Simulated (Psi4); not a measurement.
# SiH4Se (SMILES [SiH3][SeH]) at PBE/aug-cc-pVDZ

Aim: the vertical electron affinity of SiH4Se at PBE/aug-cc-pVDZ, from 2 runs. 

The calculation is run with Psi4 1.11.

1 further run of the same task is left out (set aside as unsound or not needed).

## Step 1: The molecule

SiH4Se has 6 atoms, charge 0, and is taken as a singlet. SMILES: `[SiH3][SeH]`. The coordinates come from a PBE0-D4/def2-TZVP relaxation.

Bond lengths: Si1–Se2 2.279 Å, Si1–H3 1.484 Å, Si1–H4 1.483 Å, Si1–H5 1.484 Å, Se2–H6 1.469 Å. Angles: Si1–Se2–H6 93.0°, Se2–Si1–H3 111.5°, Se2–Si1–H4 104.9°, Se2–Si1–H5 111.4°, H3–Si1–H4 110.0°, H3–Si1–H5 109.1°, H4–Si1–H5 110.0°.

## Step 2: A single-point energy at PBE/aug-cc-pVDZ

job.json

```json
{
 "schema_name": "qcschema_input",
 "schema_version": 1,
 "molecule": {
  "schema_name": "qcschema_molecule",
  "schema_version": 2,
  "symbols": ["Si", "Se", "H", "H", "H", "H"],
  "geometry": [-0.46241598, -0.44314078, -0.89686402, 1.69829687, -0.47639996, 2.82873104, -3.03395529, 0.63154647, -0.58335845, -0.63664873, -3.13618948, -1.6504868, 0.90687957, 1.01629471, -2.86161227, 1.60740104, 2.28713553, 3.07628516],
  "molecular_charge": 0,
  "molecular_multiplicity": 1,
  "fix_symmetry": "c1"
 },
 "driver": "energy",
 "model": {
  "method": "pbe",
  "basis": "aug-cc-pVDZ"
 },
 "keywords": {
  "puream": true,
  "e_convergence": 1e-09,
  "d_convergence": 1e-08,
  "scf_type": "pk",
  "dft_radial_points": 99,
  "dft_spherical_points": 590,
  "scf_properties": ["MULLIKEN_CHARGES", "LOWDIN_CHARGES", "DIPOLE"]
 }
}
```

Command:

```console
$ psi4 --qcschema job.json -n 1 --memory 1600MB
```

stdout (excerpt; [...] marks lines left out):

```text
[...]
  Running in c1 symmetry.
[...]
  Nuclear repulsion =  158.937978699393369
[...]
  Multiplicity = 1
[...]
  Nalpha       = 26
  Nbeta        = 26
[...]
    Number of basis functions: 99
[...]
   @RKS iter   1: -2692.48443740579432   -2.07601e+00   1.04012e-02 ADIIS/DIIS
[...]
   @RKS iter  11: -2692.91100699212711   -1.50067e-11   3.54997e-09 DIIS
[...]
    Orbital Energies [Eh]
    ---------------------
    Doubly Occupied:
       1A   -452.130437     2A    -65.451967     3A    -57.446596
       4A    -51.596800     5A    -51.595860     6A    -51.593634
       7A     -7.565338     8A     -5.556444     9A     -5.553076
      10A     -5.544762    11A     -5.082683    12A     -3.495680
      13A     -3.493089    14A     -3.492825    15A     -1.992295
      16A     -1.991572    17A     -1.985060    18A     -1.982561
      19A     -1.981295    20A     -0.653233    21A     -0.489737
      22A     -0.366253    23A     -0.325184    24A     -0.316372
      25A     -0.292020    26A     -0.218145
[...]
  @RKS Final Energy: -2692.91100699212711
   => Energetics <=
    Nuclear Repulsion Energy =            158.9379786993933692
    One-Electron Energy =               -4062.9876891613357657
    Two-Electron Energy =                1320.0955769122954280
    DFT Exchange-Correlation Energy =    -108.9568734424801164
    Empirical Dispersion Energy =           0.0000000000000000
    VV10 Nonlocal Energy =                  0.0000000000000000
    Total Energy =                      -2692.9110069921271133
[...]
 Multipole Moments:
 ------------------------------------------------------------------------------------
     Multipole            Electronic (a.u.)      Nuclear  (a.u.)        Total (a.u.)
 ------------------------------------------------------------------------------------
 L = 1.  Multiply by 2.5417464519 to convert [e a0] to [Debye]
 Dipole X            :          6.2552477           -6.3922745           -0.1370268
 Dipole Y            :         -1.2636656            1.4714278            0.2077622
 Dipole Z            :         10.6172236          -10.8235973           -0.2063738
 Magnitude           :                                                    0.3233135
[...]
  Mulliken Charges: (a.u.)
   Center  Symbol    Alpha    Beta     Spin     Total
       1    SI     7.40861  7.40861  0.00000 -0.81722
       2    SE    17.16903 17.16903  0.00000 -0.33806
       3     H     0.32966  0.32966  0.00000  0.34068
       4     H     0.35539  0.35539  0.00000  0.28923
       5     H     0.32915  0.32915  0.00000  0.34169
       6     H     0.40816  0.40816  0.00000  0.18368
   Total alpha = 26.00000, Total beta = 26.00000, Total charge = -0.00000
  Lowdin Charges: (a.u.)
   Center  Symbol    Alpha    Beta     Spin     Total
[...]
```

The result, in JSON:

```text
{
 "driver": "energy",
 "model": {
  "method": "pbe",
  "basis": "aug-cc-pVDZ"
 },
 "success": true,
 "return_result": -2692.911006992127,
 "properties": {
  "calcinfo_nbasis": 99,
  "calcinfo_nmo": 99,
  "calcinfo_nalpha": 26,
  "calcinfo_nbeta": 26,
  "calcinfo_natom": 6,
  "nuclear_repulsion_energy": 158.93797869939337,
  "return_energy": -2692.911006992127,
  "scf_one_electron_energy": -4062.9876891613358,
  "scf_two_electron_energy": 1320.0955769122954,
  "scf_xc_energy": -108.95687344248012,
  "scf_dipole_moment": [-0.13702684597728254, 0.20776221377081083, -0.20637375189723883],
  "scf_total_energy": -2692.911006992127,
  "scf_iterations": 11
 }
}
```

Run time: 21 s. Hardware: 1 thread of Intel Xeon 6975P-C (Granite Rapids), shared host; peak memory 0.94 GiB.

## Step 3: The doublet anion: energy and gradient at UPBE/aug-cc-pVDZ

job.in

```
memory 1600 MB

molecule {
  -1 2
  Si
  Se 1 r2
  H 1 r3 2 a3
  H 1 r4 3 a4 2 d4
  H 1 r5 4 a5 3 d5
  H 2 r6 1 a6 4 d6

  r2 = 2.279141
  r3 = 1.484156
  a3 = 111.4845
  r4 = 1.482718
  a4 = 109.95859
  d4 = 115.85707
  r5 = 1.484072
  a5 = 110.00496
  d5 = -120.13014
  r6 = 1.469043
  a6 = 93.03944
  d6 = 179.37984
  symmetry c1
}

set basis aug-cc-pVDZ
set reference uks
set puream true
set e_convergence 1e-09
set d_convergence 1e-08
set scf_type pk
set dft_radial_points 99
set dft_spherical_points 590
set maxiter 200

e_tot, wfn = gradient("pbe", return_wfn=True)
oeprop(wfn, "WIBERG_LOWDIN_INDICES", "MAYER_INDICES", "MULLIKEN_CHARGES", title="PBE")
```

Command:

```console
$ psi4 -i job.in -o job.out -n 1
```

job.out (excerpt; [...] marks lines left out):

```text
[...]
  Running in c1 symmetry.
[...]
  Nuclear repulsion =  158.938001854197267
[...]
  Multiplicity = 2
[...]
  Nalpha       = 27
  Nbeta        = 26
[...]
    Number of basis functions: 99
[...]
   @UKS iter   1: -2692.23558142091088   -1.82715e+00   1.13957e-02 DIIS/ADIIS
[...]
   @UKS iter  17: -2692.89756898281939   -1.40972e-11   9.22682e-09 DIIS
[...]
   @S^2 Observed:                7.502805383E-01
[...]
  @UKS Final Energy: -2692.89756898281939
   => Energetics <=
    Nuclear Repulsion Energy =            158.9380018541972674
    One-Electron Energy =               -4070.3531561710988171
    Two-Electron Energy =                1327.5729268141099055
    DFT Exchange-Correlation Energy =    -109.0553414800278063
    Empirical Dispersion Energy =           0.0000000000000000
    VV10 Nonlocal Energy =                  0.0000000000000000
    Total Energy =                      -2692.8975689828193936
[...]
 Multipole Moments:
 ------------------------------------------------------------------------------------
     Multipole            Electronic (a.u.)      Nuclear  (a.u.)        Total (a.u.)
 ------------------------------------------------------------------------------------
 L = 1.  Multiply by 2.5417464519 to convert [e a0] to [Debye]
 Dipole X            :         -2.3872283            1.2136009           -1.1736274
 Dipole Y            :         -1.2910421            0.6525415           -0.6385005
 Dipole Z            :         14.3311292          -12.5808526            1.7502766
 Magnitude           :                                                    2.2019428
[...]
  -Total Gradient:
     Atom            X                  Y                   Z
    ------   -----------------  -----------------  -----------------
       1       -0.001286775723    -0.000745116898    -0.000929610090
       2        0.023123704122     0.012478692488    -0.009929393365
       3       -0.000105682815    -0.009778183087     0.003927687868
       4        0.008235402972     0.004530940871     0.001997561443
       5       -0.008415318144     0.005135424012     0.003926023525
       6       -0.021554831577    -0.011623643751     0.001006370675
[...]
```

Run time: 60 s. Hardware: 1 thread of Intel Xeon 6975P-C (Granite Rapids), shared host; peak memory 0.94 GiB.

## Step 4: Results

At PBE/aug-cc-pVDZ:

| quantity | value |
| --- | --- |
| singlet SiH4Se: total energy | -2692.91101 Eh |
| singlet SiH4Se: dipole moment | 0.82 D |
| singlet SiH4Se: HOMO energy | -5.94 eV |
| singlet SiH4Se: LUMO energy | -1.18 eV |
| singlet SiH4Se: HOMO–LUMO gap | 4.76 eV |
| doublet anion: total energy | -2692.89757 Eh |
| doublet anion: HOMO energy (highest over α and β) | 1.68 eV |
| doublet anion: LUMO energy (lowest over α and β) | 1.90 eV |
| doublet anion: ⟨S²⟩ | 0.750 |
| doublet anion: largest force on an atom | 1.444 eV/Å |
| vertical electron affinity (to the doublet anion) | -0.366 eV |

What this shows: The anion lies 0.37 eV (8.4 kcal/mol) above the neutral: the electron isn't bound at this level, and such a value depends on the basis. The HOMO (doublet anion) lies at positive energy, 1.68 eV, as semi-local functionals often give for anions; only total energies tell whether the electron is bound.
